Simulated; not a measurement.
# AgF: levels of theory, part 2 of 2

Aim: for AgF, compare levels of theory; the runs are relaxing the atoms and harmonic vibrations.

DFT PBE, Gaussian basis def2-SVP, and further levels as typed in the inputs. Earlier steps stand in the parts before.

## Step 13: Harmonic vibrations

It takes the final geometry of step 12.

input.yaml

```yaml
crystal:
  periodic: [false, false, false]
  atoms:
    - { symbol: Ag, position_ang: [0.0, 0.0, -0.01054128] }
    - { symbol: F, position_ang: [0.0, 0.0, 1.97054128] }
basis:
  gaussian: { orbitals: def2-TZVPP }
hamiltonian:
  xc: pbe0
phonons: {}
```

On the command line:

```sh
> dft run input.yaml --threads 8 --pin off --max-ram 12288MiB --backend cpu --events-out ev --progress --plain --runs-dir out
```

Log (excerpt; [...] marks lines left out):

```text
Warning: RAYON_NUM_THREADS=8 ignored (pool sized by the plan → 8); use --threads N
[...]
Functional definition: PBE0
[...]
542 factors; their error is unknown
[...]
mean field -6714.70675940 eV, -246.7609220162 hartree, gradient 6.4e-5 eV, S^2 0.000000; 0 other end points of the search recorded, 0 dependent functions left out
[...]
reference -6714.70679361 eV, -246.7609232736 hartree; 14, 14 occupied and 73, 73 virtual orbitals, 542 factors
[...]
reference -6714.70674595 eV, -246.7609215220 hartree; 14, 14 occupied and 73, 73 virtual orbitals, 542 factors
Total energy: -6714.70679361 eV, -246.7609232736 hartree
Atom 0 at     0.000000     0.000000    -0.010541 Å, force    -0.000000     0.000000    -0.000013 eV/Å
Atom 1 at     0.000000     0.000000     1.970541 Å, force     0.000000    -0.000000     0.000013 eV/Å
Dipole moment:    -0.000000     0.000000    -1.191697 e Å
Vibrations: 505.55 cm⁻¹, zero-point energy 0.031340 eV
```

Run time: 2.9 s. Hardware: 8 threads of Intel Xeon Platinum 8375C at 2.90GHz (Ice Lake), shared host; peak memory 0.15 GiB.

Harmonic frequencies from the force constants, with rigid motions projected out (i: imaginary):

| mode | cm⁻¹ |
| --- | --- |
| 1 | 506 |

## Step 14: Relaxing the atoms: wB97X-V, Gaussian basis def2-TZVPP

input.yaml

```yaml
relax:
  f_tol: 0.001
  max_steps: 200
crystal:
  periodic: [false, false, false]
  atoms:
    - { symbol: Ag, position_ang: [0.0, 0.0, 0.0] }
    - { symbol: F, position_ang: [0.0, 0.0, 1.96] }
basis:
  gaussian: { orbitals: def2-TZVPP }
hamiltonian:
  xc: { name: wB97X-V }
```

On the command line:

```sh
> dft run input.yaml --threads 8 --pin off --max-ram 12288MiB --backend cpu --events-out ev --progress --plain --runs-dir out
```

Log (excerpt; [...] marks lines left out):

```text
Warning: RAYON_NUM_THREADS=8 ignored (pool sized by the plan → 8); use --threads N
[...]
Functional definition: wB97X-V
[...]
      + integral(e_c_pw_opposite_spin*poly(b97_u_opposite, cos0, cos1)) + vv10(b, c)
518 factors; their error is unknown
99 factors; integrals over basis functions are off by at most 1.8e-5 eV
[...]
reference -6715.79119553 eV, -246.8007743090 hartree; 14, 14 occupied and 73, 73 virtual orbitals, 518 factors
Total energy: -6715.79119553 eV, -246.8007743090 hartree
Atom 0 at    -0.000000    -0.000000    -0.013269 Å, force    -0.000000    -0.000000    -0.000014 eV/Å
Atom 1 at     0.000000     0.000000     1.973269 Å, force     0.000000     0.000000     0.000014 eV/Å
Dipole moment:     0.000000     0.000000    -1.250611 e Å
```

It took 3.7 s on 8 threads of Intel Xeon Platinum 8375C at 2.90GHz (Ice Lake), shared host; peak memory 0.2 GiB.

Step by step:

```
step  E - E(step 1) (eV)  largest force component (eV/Å)
   1              0.0000                          0.4410
   2             -0.0052                          0.1288
   3             -0.0057                          0.0035
   4             -0.0057                          0.0000
```

Step 1 is the start.

Before: Bond lengths: Ag1–F2 1.960 Å.

After: Bond lengths: Ag1–F2 1.987 Å.

## Step 15: Harmonic vibrations

It takes the final geometry of step 14.

input.yaml

```yaml
crystal:
  periodic: [false, false, false]
  atoms:
    - { symbol: Ag, position_ang: [0.0, 0.0, -0.01326862] }
    - { symbol: F, position_ang: [0.0, 0.0, 1.97326862] }
basis:
  gaussian: { orbitals: def2-TZVPP }
hamiltonian:
  xc: { name: wB97X-V }
phonons: {}
```

On the command line:

```sh
> dft run input.yaml --threads 8 --pin off --max-ram 12288MiB --backend cpu --events-out ev --progress --plain --runs-dir out
```

Log (excerpt; [...] marks lines left out):

```text
Warning: RAYON_NUM_THREADS=8 ignored (pool sized by the plan → 8); use --threads N
[...]
[... 1 set-up line as earlier in the session ...]
[...]
      + integral(e_c_pw_opposite_spin*poly(b97_u_opposite, cos0, cos1)) + vv10(b, c)
518 factors; their error is unknown
99 factors; integrals over basis functions are off by at most 1.8e-5 eV
[...]
reference -6715.79114669 eV, -246.8007725142 hartree; 14, 14 occupied and 73, 73 virtual orbitals, 518 factors
Total energy: -6715.79119553 eV, -246.8007743090 hartree
Atom 0 at     0.000000     0.000000    -0.013269 Å, force    -0.000000    -0.000000    -0.000014 eV/Å
Atom 1 at     0.000000     0.000000     1.973269 Å, force     0.000000     0.000000     0.000014 eV/Å
Dipole moment:    -0.000000    -0.000000    -1.250611 e Å
Vibrations: 511.69 cm⁻¹, zero-point energy 0.031721 eV
```

It took 6.2 s on 8 threads of Intel Xeon Platinum 8375C at 2.90GHz (Ice Lake), shared host; peak memory 0.19 GiB.

Harmonic frequencies from the force constants, with rigid motions projected out (i: imaginary):

| mode | cm⁻¹ |
| --- | --- |
| 1 | 512 |

## Step 16: Relaxing the atoms: MP2 on Hartree-Fock, Gaussian basis def2-TZVPP

input.yaml

```yaml
relax:
  f_tol: 0.001
  max_steps: 200
crystal:
  periodic: [false, false, false]
  atoms:
    - { symbol: Ag, position_ang: [0.0, 0.0, 0.0] }
    - { symbol: F, position_ang: [0.0, 0.0, 1.96] }
basis:
  gaussian: { orbitals: def2-TZVPP }
hamiltonian:
  xc: hf
correlation:
  method: mp2
```

On the command line:

```sh
> dft run input.yaml --threads 8 --pin off --max-ram 12288MiB --backend cpu --events-out ev --progress --plain --runs-dir out
```

Log (excerpt; [...] marks lines left out):

```text
Warning: RAYON_NUM_THREADS=8 ignored (pool sized by the plan → 8); use --threads N
[...]
[... 1 set-up line as earlier in the session ...]
[...]
656 factors; integrals over basis functions are off by at most 3.1e-4 eV
[...]
mean field -6682.83474701 eV, -245.5896471647 hartree, gradient 1.5e-6 eV, S^2 0.000000; 0 other end points of the search recorded, 0 dependent functions left out
[...]
reference -6682.84141971 eV, -245.5898923819 hartree; 13, 13 occupied and 73, 73 virtual orbitals, 656 factors
second order -24.97433412 eV of doubles, -0.00000000 eV of singles
[...]
Total energy: -6707.81575383 eV, -246.5076822324 hartree
Atom 0 at     0.000000     0.000000    -0.003179 Å, force    -0.000000     0.000000    -0.000233 eV/Å
Atom 1 at    -0.000000    -0.000000     1.963179 Å, force     0.000000     0.000000     0.000233 eV/Å
Dipole moment:     0.000000     0.000000    -1.259143 e Å
Checks for a lower state left out: cluster_reference
```

Wall time 2.1 s (8 threads of Intel Xeon Platinum 8375C at 2.90GHz (Ice Lake), shared host); peak memory 0.17 GiB.

Relaxation path:

| step | energy from step 1 (eV) | largest force component (eV/Å) |
| --- | --- | --- |
| 1 | 0.0000 | 0.1058 |
| 2 | -0.0003 | 0.0320 |
| 3 | -0.0003 | 0.0002 |

Step 1 is the start.

Before: Bond lengths: Ag1–F2 1.960 Å.

After: Bond lengths: Ag1–F2 1.966 Å.

## Step 17: Harmonic vibrations

It takes the final geometry of step 16.

input.yaml

```yaml
crystal:
  periodic: [false, false, false]
  atoms:
    - { symbol: Ag, position_ang: [0.0, 0.0, -0.00317886] }
    - { symbol: F, position_ang: [0.0, 0.0, 1.96317886] }
basis:
  gaussian: { orbitals: def2-TZVPP }
hamiltonian:
  xc: hf
correlation:
  method: mp2
phonons: {}
```

On the command line:

```sh
> dft run input.yaml --threads 8 --pin off --max-ram 12288MiB --backend cpu --events-out ev --progress --plain --runs-dir out
```

Log (excerpt; [...] marks lines left out):

```text
Warning: RAYON_NUM_THREADS=8 ignored (pool sized by the plan → 8); use --threads N
[...]
[... 1 set-up line as earlier in the session ...]
[...]
656 factors; integrals over basis functions are off by at most 3.1e-4 eV
[...]
mean field -6682.84141976 eV, -245.5898923835 hartree, gradient 1.5e-6 eV, S^2 0.000000; 0 other end points of the search recorded, 0 dependent functions left out
[...]
second order -24.97681224 eV of doubles, -0.00000000 eV of singles
[...]
Total energy: -6707.81575388 eV, -246.5076822344 hartree
Atom 0 at     0.000000     0.000000    -0.003179 Å, force     0.000000    -0.000000    -0.000233 eV/Å
Atom 1 at     0.000000     0.000000     1.963179 Å, force    -0.000000     0.000000     0.000233 eV/Å
Dipole moment:    -0.000000    -0.000000    -1.259143 e Å
Vibrations: 524.46 cm⁻¹, zero-point energy 0.032512 eV
Checks for a lower state left out: cluster_reference
```

Wall time 5.5 s (8 threads of Intel Xeon Platinum 8375C at 2.90GHz (Ice Lake), shared host); peak memory 0.17 GiB.

Harmonic frequencies from the force constants, with rigid motions projected out (i: imaginary):

| mode | cm⁻¹ |
| --- | --- |
| 1 | 525 |

## Step 18: Summary of results

The summary covers parts 1 to 2.

| step | level | energy above the lowest (eV) | charge | 2S+1 typed | ⟨S²⟩ | dipole (D) | bond (Å) | time |
| --- | --- | --- | --- | --- | --- | --- | --- | --- |
| 2 | PBE, Gaussian basis def2-SVP | 0.000 | 0 | 1 | 0.00 | 4.55 | 1.979 | 0.96 s |
| 3 | PBE, Gaussian basis def2-SVP | 0.000 | 0 | 1 | 0.00 | 4.55 | 1.979 | 1.8 s |
| 4 | Hartree-Fock, Gaussian basis def2-TZVPP | 0.000 | 0 | 1 | 0.00 | 7.17 | 2.026 | 1.2 s |
| 5 | Hartree-Fock, Gaussian basis def2-TZVPP | 0.000 | 0 | 1 | 0.00 | 7.17 | 2.026 | 2.3 s |
| 6 | PBE, Gaussian basis def2-TZVPP | 0.000 | 0 | 1 | 0.00 | 5.04 | 1.987 | 1.4 s |
| 7 | PBE, Gaussian basis def2-TZVPP | 0.000 | 0 | 1 | 0.00 | 5.04 | 1.987 | 2.9 s |
| 8 | r2SCAN, Gaussian basis def2-TZVPP | 0.000 | 0 | 1 | 0.00 | 5.35 | 1.970 | 1.8 s |
| 9 | r2SCAN, Gaussian basis def2-TZVPP | 0.000 | 0 | 1 | 0.00 | 5.35 | 1.970 | 3.9 s |
| 10 | B3LYP, Gaussian basis def2-TZVPP | 0.000 | 0 | 1 | 0.00 | 5.58 | 1.992 | 1.5 s |
| 11 | B3LYP, Gaussian basis def2-TZVPP | 0.000 | 0 | 1 | 0.00 | 5.58 | 1.992 | 3.2 s |
| 12 | PBE0, Gaussian basis def2-TZVPP | 0.000 | 0 | 1 | 0.00 | 5.72 | 1.981 | 1.6 s |
| 13 | PBE0, Gaussian basis def2-TZVPP | 0.000 | 0 | 1 | 0.00 | 5.72 | 1.981 | 2.9 s |
| 14 | wB97X-V, Gaussian basis def2-TZVPP | 0.000 | 0 | 1 | 0.00 | 6.01 | 1.987 | 3.7 s |
| 15 | wB97X-V, Gaussian basis def2-TZVPP | 0.000 | 0 | 1 | 0.00 | 6.01 | 1.987 | 6.2 s |
| 16 | MP2 on Hartree-Fock, Gaussian basis def2-TZVPP | 0.000 | 0 | 1 | 0.00 | 6.05 | 1.966 | 2.1 s |
| 17 | MP2 on Hartree-Fock, Gaussian basis def2-TZVPP | 0.000 | 0 | 1 | 0.00 | 6.05 | 1.966 | 5.5 s |

Energies compare only among runs of one formula, size, charge, level and basis; each such set counts from its lowest member.

```
                      quantity     value
 harmonic frequencies (step 3)  516 cm⁻¹
    zero-point energy (step 3)  0.032 eV
 harmonic frequencies (step 5)  492 cm⁻¹
    zero-point energy (step 5)  0.030 eV
 harmonic frequencies (step 7)  487 cm⁻¹
    zero-point energy (step 7)  0.030 eV
 harmonic frequencies (step 9)  510 cm⁻¹
    zero-point energy (step 9)  0.032 eV
harmonic frequencies (step 11)  496 cm⁻¹
   zero-point energy (step 11)  0.031 eV
harmonic frequencies (step 13)  506 cm⁻¹
   zero-point energy (step 13)  0.031 eV
harmonic frequencies (step 15)  512 cm⁻¹
   zero-point energy (step 15)  0.032 eV
harmonic frequencies (step 17)  525 cm⁻¹
   zero-point energy (step 17)  0.033 eV
```

In step 3 all modes are real: a minimum. In step 5 all modes are real: a minimum. In step 7 all modes are real: a minimum. In step 9 all modes are real: a minimum. In step 11 all modes are real: a minimum. In step 13 all modes are real: a minimum. In step 15 all modes are real: a minimum.
